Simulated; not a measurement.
# ZrTa: a trial structure relaxed, part 2 of 3

The task: take a trial cell of ZrTa to zero force and stress.

DFT PBE, scalar-relativistic, plane waves, PAW.

### 5 Full relaxation

The end of the coarse run is made exact in the group found at a tolerance of 0.06 Å and reduced to its primitive cell.

input.yaml

```yaml
crystal:
  lattice:
    - [2.886003399, 0.0, 0.0]
    - [0.0, 2.886003399, 0.0]
    - [0.0, 0.0, 4.9155020778]
  atoms:
    - { symbol: Zr, position: [0.0, 0.0, 0.0] }
    - { symbol: Ta, position: [0.5, 0.5, 0.5] }
basis:
  ecutwfc: 420
kpoints:
  mp_grid: { grid: [20, 20, 12] }
hamiltonian:
  xc: pbe
scf:
  occupations: { method: gaussian, width: 0.1 }
output:
  forces: true
  stress: true
  eigenvalues: true
  write_density: true
  write_potential: true
  elf: true
  volumetric_format: npy
relax:
  adjacent_minimum: "off"
  f_tol: 0.01
  max_steps: 80
  cell: { stress_tol: 0.05 }
```

On the command line:

```sh
$ dft run input.yaml --threads 1 --pin off --max-ram 2560MiB --backend cpu --events-out ev --progress --plain --runs-dir out
```

Log:

```text
Warning: RAYON_NUM_THREADS=1 ignored (pool sized by the plan → 1); use --threads N
[... 9 set-up lines as earlier in the session ...]
Crystal: 2 atoms, lattice volume = 40.941 Å³
Basis set: ecut = 420 eV, 813 PW (Γ), exchange–correlation on 40×40×72 points (8 copies of the dense FFT grid, shifted against one another)
Bands: 17, of which v1, the nominal top of the filled ones, is band 13 counted from 1 (12 counted from 0)
[... 1 set-up line as earlier in the session ...]
Space group: P4/mmm (ITA 123), of the structure as read, at distance tolerance 3.4e-5 Å
k-points: 462 of 4800
[... 8 set-up lines as earlier in the session ...]
SCF iter   1: F=—  HF=-14115.677614 eV  |F-HF|=—  |Δ(HF+E_count)|=         —  Δρ=4.03e-3  dr2=1.18e-2  ethr=1.77e-3  ⟨swp⟩=4.9  Hψ=34408  notcnv=0
preconditioner: auto → none  [metal: Δε(μ)=0.002 eV  Ē_g=4.183 eV  σ=0.100 eV  W_gap=0.01  n_scr=6 (ndim 8)  ℏωp=17.4 eV  f_vac=0.000  D(μ)=3.37/eV (n_scr^D=38)  sad-step TF]
SCF iter   2: F=—  HF=-14115.678051 eV  |F-HF|=—  |Δ(HF+E_count)|=   4.37e-4  Δρ=2.79e-3  dr2=8.05e-3  ethr=4.70e-5  ⟨swp⟩=1.5  Hψ=12079  notcnv=0
SCF iter   3: F=—  HF=-14115.677516 eV  |F-HF|=—  |Δ(HF+E_count)|=   5.35e-4  Δρ=8.25e-4  dr2=2.04e-4  ethr=3.22e-5  ⟨swp⟩=1.8  Hψ=8427  notcnv=0
SCF iter   4: F=—  HF=-14115.677504 eV  |F-HF|=—  |Δ(HF+E_count)|=   1.22e-5  Δρ=2.01e-4  dr2=4.05e-5  ethr=8.17e-7  ⟨swp⟩=2.6  Hψ=12713  notcnv=0
SCF iter   5: F=—  HF=-14115.677523 eV  |F-HF|=—  |Δ(HF+E_count)|=   1.90e-5  Δρ=5.91e-5  dr2=1.61e-6  ethr=1.62e-7  ⟨swp⟩=1.3  Hψ=8209  notcnv=0
SCF iter   6: F=—  HF=-14115.677523 eV  |F-HF|=—  |Δ(HF+E_count)|=   3.23e-7  Δρ=1.76e-5  dr2=2.78e-7  ethr=6.44e-9  ⟨swp⟩=2.6  Hψ=12443  notcnv=0
SCF iter   7: F=-14115.677523 eV  HF=-14115.677523 eV  |F-HF|=3.79e-9  |Δ(HF+E_count)|=   2.13e-8  Δρ=5.86e-6  dr2=7.46e-9  ethr=4.00e-10  ⟨swp⟩=7.9  Hψ=42099  notcnv=0
the search or the solves at the SCF's close seem to have found levels that the self-consistency loop had missed (the run counts 2). By its estimate they hold under 1e-12 electrons; where the run keeps them, the occupations were computed again with them
SCF 1 converged in 7 iterations: F = -14115.677523 eV  dr2 = 7.46e-9
relax step   1: F+E_penalty+E_count = -14115.67752286 eV  Δ(F+E_penalty+E_count) = +0.000e0 eV  max|allowed force component| = 5.808e-29 eV/Å  Δτ_max = 0.0000 Å  P = +0.172 GPa  Ω = 40.941 Å³  (7 SCF iters, dr2 threshold 1.00e-7 eV, accepted)
Crystal: 2 atoms, lattice volume = 40.957 Å³
Basis set: ecut = 420 eV, 805 PW (Γ), exchange–correlation on 40×40×72 points (8 copies of the dense FFT grid, shifted against one another)
[... 2 set-up lines as earlier in the session ...]
iter 1 solved again at ethr=8.01e-6 eV; its pass at ethr=3.10e-3 eV (dr2=2.00e-3 eV) is discarded
SCF iter   1: F=—  HF=-14115.681713 eV  |F-HF|=—  |Δ(HF+E_count)|=         —  Δρ=2.00e-3  dr2=2.04e-3  ethr=8.01e-6  ⟨swp⟩=1.9  Hψ=48975  notcnv=0
preconditioner: auto → none  [metal: Δε(μ)=0.002 eV  Ē_g=4.164 eV  σ=0.100 eV  W_gap=0.01  n_scr=6 (ndim 8)  ℏωp=17.4 eV  f_vac=0.000  D(μ)=3.12/eV (n_scr^D=36)]
SCF iter   2: F=—  HF=-14115.681435 eV  |F-HF|=—  |Δ(HF+E_count)|=   2.78e-4  Δρ=7.85e-4  dr2=1.62e-4  ethr=8.01e-6  ⟨swp⟩=1.1  Hψ=7938  notcnv=0
SCF iter   3: F=—  HF=-14115.681454 eV  |F-HF|=—  |Δ(HF+E_count)|=   1.95e-5  Δρ=2.14e-4  dr2=2.71e-5  ethr=6.46e-7  ⟨swp⟩=1.4  Hψ=8435  notcnv=0
SCF iter   4: F=—  HF=-14115.681453 eV  |F-HF|=—  |Δ(HF+E_count)|=   1.14e-6  Δρ=5.57e-5  dr2=1.09e-6  ethr=1.09e-7  ⟨swp⟩=1.6  Hψ=8582  notcnv=0
iter 5 did not close the SCF: its close was put off for the readings that it lacked (scf_convergence_deferred on its scf_iter line)
SCF iter   5: F=-14115.681453 eV  HF=-14115.681453 eV  |F-HF|=2.61e-9  |Δ(HF+E_count)|=   7.06e-9  Δρ=8.16e-6  dr2=1.46e-8  ethr=4.35e-9  ⟨swp⟩=2.2  Hψ=11164  notcnv=0
SCF iter   6: F=-14115.681453 eV  HF=-14115.681453 eV  |F-HF|=4.07e-10  |Δ(HF+E_count)|=   3.36e-9  Δρ=1.29e-6  dr2=7.39e-10  ethr=5.84e-11  ⟨swp⟩=5.0  Hψ=42932  notcnv=0
SCF 2 converged in 6 iterations: F = -14115.681453 eV  dr2 = 7.39e-10
relax step   2: F+E_penalty+E_count = -14115.68145334 eV  Δ(F+E_penalty+E_count) = -3.930e-3 eV  max|allowed force component| = 4.832e-30 eV/Å  Δτ_max = 0.0000 Å  P = +0.317 GPa  Ω = 40.957 Å³  energy of the carried Pulay correction = -9.903e-6 eV  (6 SCF iters, dr2 threshold 2.00e-7 eV, accepted)
Crystal: 2 atoms, lattice volume = 41.332 Å³
iter 1 solved again at ethr=4.09e-6 eV; its pass at ethr=3.10e-3 eV (dr2=1.02e-3 eV) is discarded
SCF iter   1: F=—  HF=-14115.681101 eV  |F-HF|=—  |Δ(HF+E_count)|=         —  Δρ=9.84e-4  dr2=1.04e-3  ethr=4.09e-6  ⟨swp⟩=1.9  Hψ=48063  notcnv=0
preconditioner: auto → none  [metal: Δε(μ)=0.004 eV  Ē_g=4.122 eV  σ=0.100 eV  W_gap=0.02  n_scr=6 (ndim 8)  ℏωp=17.3 eV  f_vac=0.000  D(μ)=3.08/eV (n_scr^D=36)]
SCF iter   2: F=—  HF=-14115.680993 eV  |F-HF|=—  |Δ(HF+E_count)|=   1.09e-4  Δρ=3.45e-4  dr2=4.10e-5  ethr=4.09e-6  ⟨swp⟩=1.2  Hψ=7971  notcnv=0
SCF iter   3: F=—  HF=-14115.681020 eV  |F-HF|=—  |Δ(HF+E_count)|=   2.72e-5  Δρ=1.39e-4  dr2=1.27e-5  ethr=1.64e-7  ⟨swp⟩=2.2  Hψ=9840  notcnv=0
SCF iter   4: F=—  HF=-14115.681019 eV  |F-HF|=—  |Δ(HF+E_count)|=   2.72e-7  Δρ=3.57e-5  dr2=2.58e-7  ethr=5.08e-8  ⟨swp⟩=1.3  Hψ=8058  notcnv=0
iter 5 did not close the SCF: its close was put off for the readings that it lacked (scf_convergence_deferred on its scf_iter line)
SCF iter   5: F=-14115.681020 eV  HF=-14115.681020 eV  |F-HF|=6.00e-10  |Δ(HF+E_count)|=   9.19e-8  Δρ=3.29e-6  dr2=2.20e-9  ethr=1.03e-9  ⟨swp⟩=2.4  Hψ=12326  notcnv=0
SCF iter   6: F=-14115.681020 eV  HF=-14115.681020 eV  |F-HF|=7.82e-11  |Δ(HF+E_count)|=  9.68e-10  Δρ=5.96e-7  dr2=1.56e-10  ethr=8.78e-12  ⟨swp⟩=4.5  Hψ=39848  notcnv=0
SCF 3 converged in 6 iterations: F = -14115.681020 eV  dr2 = 1.56e-10
relax step   3: F+E_penalty+E_count = -14115.68101959 eV  Δ(F+E_penalty+E_count) = +4.337e-4 eV  max|allowed force component| = 7.938e-30 eV/Å  Δτ_max = 0.0000 Å  P = -0.819 GPa  Ω = 41.332 Å³  energy of the carried Pulay correction = -9.402e-5 eV  (6 SCF iters, dr2 threshold 2.00e-7 eV, rejected (line search))
Crystal: 2 atoms, lattice volume = 41.061 Å³
iter 1 solved again at ethr=1.14e-6 eV; its pass at ethr=3.10e-3 eV (dr2=2.86e-4 eV) is discarded
SCF iter   1: F=—  HF=-14115.681737 eV  |F-HF|=—  |Δ(HF+E_count)|=         —  Δρ=4.53e-4  dr2=2.90e-4  ethr=1.14e-6  ⟨swp⟩=2.0  Hψ=46516  notcnv=0
preconditioner: auto → none  [metal: Δε(μ)=0.001 eV  Ē_g=4.147 eV  σ=0.100 eV  W_gap=0.00  n_scr=6 (ndim 8)  ℏωp=17.4 eV  f_vac=0.000  D(μ)=3.05/eV (n_scr^D=36)]
SCF iter   2: F=—  HF=-14115.681708 eV  |F-HF|=—  |Δ(HF+E_count)|=   2.84e-5  Δρ=1.46e-4  dr2=8.29e-6  ethr=1.14e-6  ⟨swp⟩=1.3  Hψ=8040  notcnv=0
SCF iter   3: F=—  HF=-14115.681736 eV  |F-HF|=—  |Δ(HF+E_count)|=   2.79e-5  Δρ=7.13e-5  dr2=4.20e-6  ethr=3.32e-8  ⟨swp⟩=2.0  Hψ=12779  notcnv=0
SCF iter   4: F=—  HF=-14115.681737 eV  |F-HF|=—  |Δ(HF+E_count)|=   4.03e-7  Δρ=1.73e-5  dr2=6.45e-8  ethr=1.68e-8  ⟨swp⟩=1.5  Hψ=8273  notcnv=0
SCF iter   5: F=—  HF=-14115.681737 eV  |F-HF|=—  |Δ(HF+E_count)|=   1.19e-9  Δρ=1.42e-6  dr2=6.47e-10  ethr=2.58e-10  ⟨swp⟩=2.3  Hψ=12034  notcnv=0
SCF iter   6: F=—  HF=-14115.681737 eV  |F-HF|=—  |Δ(HF+E_count)|=  1.78e-10  Δρ=2.98e-7  dr2=4.80e-11  ethr=2.59e-12  ⟨swp⟩=1.6  Hψ=9930  notcnv=0
SCF iter   7: F=-14115.681737 eV  HF=-14115.681737 eV  |F-HF|=7.28e-12  |Δ(HF+E_count)|=  1.09e-11  Δρ=2.23e-8  dr2=1.79e-13  ethr=1.00e-12  ⟨swp⟩=5.1  Hψ=29634  notcnv=0
SCF 4 converged in 7 iterations: F = -14115.681737 eV  dr2 = 1.79e-13
relax step   4: F+E_penalty+E_count = -14115.68173671 eV  Δ(F+E_penalty+E_count) = -2.834e-4 eV  max|allowed force component| = 1.233e-31 eV/Å  Δτ_max = 0.0000 Å  P = +0.029 GPa  Ω = 41.061 Å³  energy of the carried Pulay correction = -3.434e-5 eV  (7 SCF iters, accepted)
Initial wavefunctions: pseudopotential atomic-orbital guess (no wavefunctions were taken with the density)
iter 1 solved again at ethr=4.56e-8 eV; its pass at ethr=3.10e-3 eV (dr2=1.14e-5 eV) is discarded
SCF iter   1: F=—  HF=-14115.681749 eV  |F-HF|=—  |Δ(HF+E_count)|=         —  Δρ=1.23e-4  dr2=1.55e-7  ethr=4.56e-8  ⟨swp⟩=3.1  Hψ=57000  notcnv=0
preconditioner: auto → none  [metal: Δε(μ)=0.003 eV  Ē_g=4.147 eV  σ=0.100 eV  W_gap=0.01  n_scr=6 (ndim 8)  ℏωp=17.4 eV  f_vac=0.000  D(μ)=3.06/eV (n_scr^D=36)]
SCF iter   2: F=—  HF=-14115.681790 eV  |F-HF|=—  |Δ(HF+E_count)|=   4.12e-5  Δρ=6.16e-5  dr2=3.82e-8  ethr=6.21e-10  ⟨swp⟩=1.8  Hψ=9242  notcnv=0
SCF iter   3: F=—  HF=-14115.681793 eV  |F-HF|=—  |Δ(HF+E_count)|=   3.44e-6  Δρ=1.52e-6  dr2=1.80e-9  ethr=1.53e-10  ⟨swp⟩=1.3  Hψ=8524  notcnv=0
SCF iter   4: F=—  HF=-14115.681793 eV  |F-HF|=—  |Δ(HF+E_count)|=  4.40e-10  Δρ=4.43e-7  dr2=2.56e-11  ethr=7.19e-12  ⟨swp⟩=2.1  Hψ=10580  notcnv=0
iter 5 did not close the SCF: its close was put off for the readings that it lacked (scf_convergence_deferred on its scf_iter line)
SCF iter   5: F=-14115.681793 eV  HF=-14115.681793 eV  |F-HF|=1.82e-12  |Δ(HF+E_count)|=  7.46e-11  Δρ=1.30e-7  dr2=2.40e-12  ethr=1.00e-12  ⟨swp⟩=1.0  Hψ=7854  notcnv=0
iter 6 did not close the SCF: its close was put off for the readings that it lacked (scf_convergence_deferred on its scf_iter line)
SCF iter   6: F=-14115.681793 eV  HF=-14115.681793 eV  |F-HF|=3.64e-12  |Δ(HF+E_count)|=  3.64e-12  Δρ=9.62e-9  dr2=2.66e-14  ethr=1.00e-12  ⟨swp⟩=1.0  Hψ=7854  notcnv=0
iter 7 did not close the SCF: its close was put off for the readings that it lacked (scf_convergence_deferred on its scf_iter line)
SCF iter   7: F=-14115.681793 eV  HF=-14115.681793 eV  |F-HF|=5.46e-12  |Δ(HF+E_count)|=  3.64e-12  Δρ=2.07e-9  dr2=7.01e-16  ethr=1.00e-12  ⟨swp⟩=1.0  Hψ=7854  notcnv=0
iter 8 did not close the SCF: its close was put off for the readings that it lacked (scf_convergence_deferred on its scf_iter line)
SCF iter   8: F=-14115.681793 eV  HF=-14115.681793 eV  |F-HF|=1.82e-12  |Δ(HF+E_count)|=  1.82e-12  Δρ=5.34e-10  dr2=6.98e-17  ethr=1.00e-12  ⟨swp⟩=1.0  Hψ=7854  notcnv=0
SCF iter   9: F=-14115.681793 eV  HF=-14115.681793 eV  |F-HF|=3.64e-12  |Δ(HF+E_count)|=  1.82e-12  Δρ=5.86e-11  dr2=1.04e-18  ethr=1.00e-12  ⟨swp⟩=1.9  Hψ=20230  notcnv=0
SCF 5 converged in 9 iterations: F = -14115.681793 eV  dr2 = 1.04e-18
relax step   5: F+E_penalty+E_count = -14115.68179323 eV  Δ(F+E_penalty+E_count) = -5.652e-5 eV  max|allowed force component| = 0.000e0 eV/Å  Δτ_max = 0.0000 Å  P = +0.030 GPa  Ω = 41.061 Å³  stress off target by 5.32e-2 GPa  SCF on the basis re-selected at this cell (its energy is not comparable with the rows above)  (9 SCF iters)
basis re-selected at this cell: Δ(F+E_penalty+E_count) = -5.652e-5 eV, ΔP = +0.001 GPa vs the last step (what re-selecting the basis moved, of the pressure what is left beyond the Pulay correction that the steps carried, after the strain that the cell walked since its last selection, with what the two solves' SCF thresholds leave and, on support functions, any second-order correction that the steps lacked; it is no measure of the basis error at this ecutwfc). This SCF's stress stands 5.32e-2 GPa from its target on what of the cell is left free (relax.cell.stress_tol is 5.00e-2 GPa) and its largest allowed force component is 0.00e0 eV/Å (relax.f_tol is 1.00e-2 eV/Å): not within both, so this SCF does not close the relaxation
Crystal: 2 atoms, lattice volume = 41.073 Å³
iter 1 solved again at ethr=2.60e-8 eV; its pass at ethr=3.10e-3 eV (dr2=6.49e-6 eV) is discarded
SCF iter   1: F=—  HF=-14115.681770 eV  |F-HF|=—  |Δ(HF+E_count)|=         —  Δρ=1.03e-4  dr2=7.01e-6  ethr=2.60e-8  ⟨swp⟩=2.0  Hψ=46374  notcnv=0
preconditioner: auto → none  [metal: Δε(μ)=0.001 eV  Ē_g=4.145 eV  σ=0.100 eV  W_gap=0.01  n_scr=6 (ndim 8)  ℏωp=17.4 eV  f_vac=0.000  D(μ)=3.05/eV (n_scr^D=36)]
SCF iter   2: F=—  HF=-14115.681798 eV  |F-HF|=—  |Δ(HF+E_count)|=   2.84e-5  Δρ=3.88e-5  dr2=3.90e-7  ethr=2.60e-8  ⟨swp⟩=1.3  Hψ=8087  notcnv=0
SCF iter   3: F=—  HF=-14115.681798 eV  |F-HF|=—  |Δ(HF+E_count)|=   3.13e-8  Δρ=1.36e-5  dr2=1.22e-7  ethr=1.56e-9  ⟨swp⟩=2.4  Hψ=10478  notcnv=0
iter 4 did not close the SCF: its close was put off for the readings that it lacked (scf_convergence_deferred on its scf_iter line)
SCF iter   4: F=-14115.681798 eV  HF=-14115.681798 eV  |F-HF|=2.22e-10  |Δ(HF+E_count)|=   6.44e-9  Δρ=3.26e-6  dr2=2.54e-9  ethr=4.87e-10  ⟨swp⟩=1.6  Hψ=8475  notcnv=0
iter 5 did not close the SCF: its close was put off for the readings that it lacked (scf_convergence_deferred on its scf_iter line)
SCF iter   5: F=-14115.681798 eV  HF=-14115.681798 eV  |F-HF|=3.64e-12  |Δ(HF+E_count)|=  2.06e-10  Δρ=4.41e-7  dr2=4.90e-11  ethr=1.02e-11  ⟨swp⟩=2.2  Hψ=12930  notcnv=0
SCF iter   6: F=-14115.681798 eV  HF=-14115.681798 eV  |F-HF|=3.64e-12  |Δ(HF+E_count)|=  7.28e-12  Δρ=7.08e-8  dr2=2.53e-12  ethr=1.00e-12  ⟨swp⟩=4.1  Hψ=34696  notcnv=0
SCF 6 converged in 6 iterations: F = -14115.681798 eV  dr2 = 2.53e-12
relax step   6: F+E_penalty+E_count = -14115.68179794 eV  Δ(F+E_penalty+E_count) = -4.716e-6 eV  max|allowed force component| = 1.744e-28 eV/Å  Δτ_max = 0.0000 Å  P = -0.000 GPa  Ω = 41.073 Å³  energy of the carried Pulay correction = -2.999e-6 eV  (6 SCF iters, accepted)
iter 1 solved again at ethr=4.40e-8 eV; its pass at ethr=3.10e-3 eV (dr2=1.10e-5 eV) is discarded
SCF iter   1: F=—  HF=-14115.681772 eV  |F-HF|=—  |Δ(HF+E_count)|=         —  Δρ=1.40e-6  dr2=2.35e-10  ethr=4.40e-8  ⟨swp⟩=3.1  Hψ=57112  notcnv=0
eigensolver tolerance schedule: the retry pair's looser diagonalisation over-reported the residual by 46870.29 of it (diagonalisation noise at 1.99 of the residual, at the tolerance the schedule requests for it); recorded, not acted on — ethr = c·dr2/N_el stays at c = 1.0e-1
SCF iter   2: F=—  HF=-14115.681801 eV  |F-HF|=—  |Δ(HF+E_count)|=   2.92e-5  Δρ=8.67e-7  dr2=1.44e-10  ethr=1.00e-12  ⟨swp⟩=3.3  Hψ=19592  notcnv=0
SCF iter   3: F=—  HF=-14115.681801 eV  |F-HF|=—  |Δ(HF+E_count)|=  1.82e-12  Δρ=6.07e-7  dr2=2.88e-11  ethr=1.00e-12  ⟨swp⟩=1.0  Hψ=7854  notcnv=0
iter 4 did not close the SCF: its close was put off for the readings that it lacked (scf_convergence_deferred on its scf_iter line)
SCF iter   4: F=-14115.681801 eV  HF=-14115.681801 eV  |F-HF|=1.46e-11  |Δ(HF+E_count)|=  2.73e-11  Δρ=1.48e-7  dr2=2.16e-12  ethr=1.00e-12  ⟨swp⟩=1.0  Hψ=7854  notcnv=0
iter 5 did not close the SCF: its close was put off for the readings that it lacked (scf_convergence_deferred on its scf_iter line)
SCF iter   5: F=-14115.681801 eV  HF=-14115.681801 eV  |F-HF|=5.46e-12  |Δ(HF+E_count)|=  1.09e-11  Δρ=1.20e-8  dr2=5.17e-14  ethr=1.00e-12  ⟨swp⟩=1.0  Hψ=7854  notcnv=0
iter 6 did not close the SCF: its close was put off for the readings that it lacked (scf_convergence_deferred on its scf_iter line)
SCF iter   6: F=-14115.681801 eV  HF=-14115.681801 eV  |F-HF|=1.82e-12  |Δ(HF+E_count)|=    0.00e0  Δρ=5.47e-9  dr2=6.52e-15  ethr=1.00e-12  ⟨swp⟩=1.0  Hψ=7854  notcnv=0
iter 7 did not close the SCF: its close was put off for the readings that it lacked (scf_convergence_deferred on its scf_iter line)
SCF iter   7: F=-14115.681801 eV  HF=-14115.681801 eV  |F-HF|=1.09e-11  |Δ(HF+E_count)|=  1.09e-11  Δρ=2.57e-9  dr2=1.68e-15  ethr=1.00e-12  ⟨swp⟩=1.0  Hψ=7854  notcnv=0
SCF iter   8: F=-14115.681801 eV  HF=-14115.681801 eV  |F-HF|=3.64e-12  |Δ(HF+E_count)|=  1.27e-11  Δρ=1.10e-9  dr2=2.53e-16  ethr=1.00e-12  ⟨swp⟩=2.0  Hψ=20222  notcnv=0
SCF 7 converged in 8 iterations: F = -14115.681801 eV  dr2 = 2.53e-16
relax step   7: F+E_penalty+E_count = -14115.68180097 eV  Δ(F+E_penalty+E_count) = -3.023e-6 eV  max|allowed force component| = 1.804e-28 eV/Å  Δτ_max = 0.0000 Å  P = -0.000 GPa  Ω = 41.073 Å³  stress off target by 3.76e-3 GPa  SCF on the basis re-selected at this cell (its energy is not comparable with the rows above)  (8 SCF iters)
basis re-selected at this cell: Δ(F+E_penalty+E_count) = -3.023e-6 eV, ΔP = +0.000 GPa vs the last step (what re-selecting the basis moved, of the pressure what is left beyond the Pulay correction that the steps carried, after the strain that the cell walked since its last selection, with what the two solves' SCF thresholds leave and, on support functions, any second-order correction that the steps lacked; it is no measure of the basis error at this ecutwfc). This SCF's stress stands 3.76e-3 GPa from its target on what of the cell is left free (relax.cell.stress_tol is 5.00e-2 GPa) and its largest allowed force component is 1.80e-28 eV/Å (relax.f_tol is 1.00e-2 eV/Å): within both
SCF converged after 8 iterations
Free energy (F): -14115.681801 eV
Harris-Foulkes:  -14115.681801 eV  (|F-HF|=3.64e-12)
Internal energy: -14115.666539 eV  (E = F + TS)
E sigma→0 (E₀):  -14115.674170 eV
Entropy (-TS):   -0.015262 eV (-7.631 meV/atom)
Fermi energy:    16.081821 eV
--- Per-component energies (eV) ---
  E_band       = -208.552011
  E_kinetic    = 698.725821
  E_local      = -1198.324903  (includes V_loc(G=0)·N_el)
  E_nonlocal   = 94.829162
  E_hartree    = 391.887469
  E_xc         = -379.803943
  E_vxc        = -394.589296  (∫ρ·V_xc dr)
  E_paw        = -11350.393702  (= ΣΔE_a)
  E_vpaw       = -192.967899  (= ΣTr[D̂ρ^β])
  E_aug_tail   = 0.000168  (compensation charges beyond the density's cutoff)
  E_ewald      = -2372.586609
  E_smearing   = -0.015262  (= −TS)
  E_closure    = 0.000000  (closes the sum)
  Σ components = -14115.681801   (vs F -14115.681801, Δ=0.00e0)
--- Forces (eV/Å), atoms counted from 1 ---
  atom   1  Zr     0.00000000     0.00000000     0.00000000
  atom   2  Ta    -0.00000000    -0.00000000     0.00000000
  max |Σ_I F_I| component: 2.33e-28 eV/Å
--- Stress (GPa, compression-positive) ---
        0.001866       0.000000       0.000000
        0.000000       0.001866      -0.000000
        0.000000      -0.000000      -0.003756
  P = ⅓ Tr σ = -0.0000 GPa (-0.000 kbar)
--- Band table (eV; the first three rows and the last of 462) ---
  k-point 0: bands = ["-51.4487", "-32.2625", "-17.9830", "-17.6231", "-17.6231", "-10.2661", "-9.7515", "-9.7515", "9.2929", "12.5208", "13.5657", "15.7936", "17.6746", "17.7338", "17.7338", "18.0684", "20.8512"]
  k-point 1: bands = ["-51.4487", "-32.2626", "-17.9819", "-17.6231", "-17.6231", "-10.2697", "-9.7517", "-9.7517", "9.3582", "12.5335", "13.5929", "15.7447", "17.5055", "17.7809", "17.7809", "17.9781", "20.8644"]
  k-point 2: bands = ["-51.4487", "-32.2628", "-17.9788", "-17.6230", "-17.6230", "-10.2795", "-9.7523", "-9.7523", "9.5488", "12.5595", "13.6734", "15.6063", "17.0830", "17.7226", "17.9211", "17.9211", "20.9022"]
  k-point 461: bands = ["-51.3703", "-31.9856", "-18.2066", "-18.2066", "-17.8216", "-10.7600", "-10.7600", "-10.0124", "13.3425", "13.4722", "15.4347", "15.4347", "15.6311", "15.6311", "17.5005", "18.7478", "23.1036"]
--- Relaxed structure (5 steps of the walk, 4 accepted, 2 SCFs on fresh bases) ---
  F+E_penalty+E_count = -14115.68180097 eV   max|allowed force component| = 1.804e-28 eV/Å   (the final SCF, on the basis selected at the relaxed cell)
  cell:  # Å, volume = 41.0732 Å³
    - [2.915350191079775, 1.713480142523478e-34, 0.0]
    - [1.713480142523478e-34, 2.915350191079775, 0.0]
    - [0.0, 0.0, 4.8325548441249975]
  atoms:
    - { symbol: Zr, position: [-1.3398827658362703e-34, 0.0, 0.0] }
    - { symbol: Ta, position: [0.5, 0.5, 0.5000000000000001] }
```

It took 1.9 min on 1 thread of Arm Neoverse V2, shared host; peak memory 0.57 GiB.

Relaxation path:

| step | energy from step 1 (eV/cell) | largest force component (eV/Å) | pressure (GPa) | volume (Å³) |
| --- | --- | --- | --- | --- |
| 1 | 0.0000 | 0.0000 | 0.17 | 40.94 |
| 2 | -0.0039 | 0.0000 | 0.32 | 40.96 |
| 3 | -0.0035 | 0.0000 | -0.82 | 41.33 |
| 4 | -0.0042 | 0.0000 | 0.03 | 41.06 |
| 5 | -0.0043 | 0.0000 | 0.03 | 41.06 |
| 6 | -0.0043 | 0.0000 | 0.00 | 41.07 |
| 7 | -0.0043 | 0.0000 | 0.00 | 41.07 |

Step 1 is the start. Steps 5, 7 each repeat the geometry before them on a plane-wave basis chosen anew, so the energy can jump there without any move. Step 3 was tried and not accepted.

|  | before | after | change |
| --- | --- | --- | --- |
| a (Å) | 2.886 | 2.915 | +1.0 % |
| b (Å) | 2.886 | 2.915 | +1.0 % |
| c (Å) | 4.916 | 4.833 | -1.7 % |
| volume (Å³/atom) | 20.47 | 20.54 | +0.3 % |
| shortest distance (Å) | 2.886 | 2.915 | +1.0 % |
| space group (0.01 Å) | P4/mmm | P4/mmm | same |

The run keeps the 16 symmetry operations of the start, so it could not have lowered the symmetry.

Density in a lattice plane of the grid's cell (edges 2.92 and 4.83 Å, at 0.000 of the third edge), which holds Zr.

Ten even steps from ' ' (0.16 e/Å³) to '@' (4.01 e/Å³):
```
@@@@@@**::          ::**@@@@
@@%%**--..          ..--**%%
====::..              ..::==
....                      ..
                            
                            
                            
                            
                            
                            
                            
                            
                            
                            
                            
....                      ..
====::..              ..::==
@@%%**--..          ..--**%%
@@@@@@**::          ::**@@@@
**%%@@##--..      ..--##@@%%
```
Columns run along the first of these edges and rows up along the second, over one cell in 14 and 20 even steps from the bottom left corner. Atoms in the plane (fractional): Zr at (1.00, 0.00).

ELF in the same plane.

Values, 12 rows by 8 columns:
```
0.65 0.79 0.65 0.22 0.21 0.22 0.65 0.79
0.65 0.54 0.25 0.27 0.42 0.27 0.25 0.54
0.13 0.14 0.24 0.48 0.61 0.48 0.24 0.14
0.36 0.38 0.45 0.53 0.56 0.53 0.45 0.38
0.57 0.52 0.44 0.42 0.43 0.42 0.44 0.52
0.59 0.51 0.39 0.36 0.36 0.36 0.39 0.51
0.57 0.52 0.44 0.42 0.43 0.42 0.44 0.52
0.36 0.38 0.45 0.53 0.56 0.53 0.45 0.38
0.13 0.14 0.24 0.48 0.61 0.48 0.24 0.14
0.65 0.54 0.25 0.27 0.42 0.27 0.25 0.54
0.65 0.79 0.65 0.22 0.21 0.22 0.65 0.79
0.00 0.57 0.75 0.26 0.15 0.26 0.75 0.57
```
Columns run along the first of these edges and rows up along the second, over one cell in 8 and 12 even steps from the bottom left corner. Atoms in the plane (fractional): Zr at (1.00, 0.00).

Both are smooth fields of the valence electrons: close to the nuclei they are not physical.

Maxima of ELF outside the ion cores: 0.62 between the atoms, 2.0 Å from Zr.

(Part 2 of 3 ends here.)
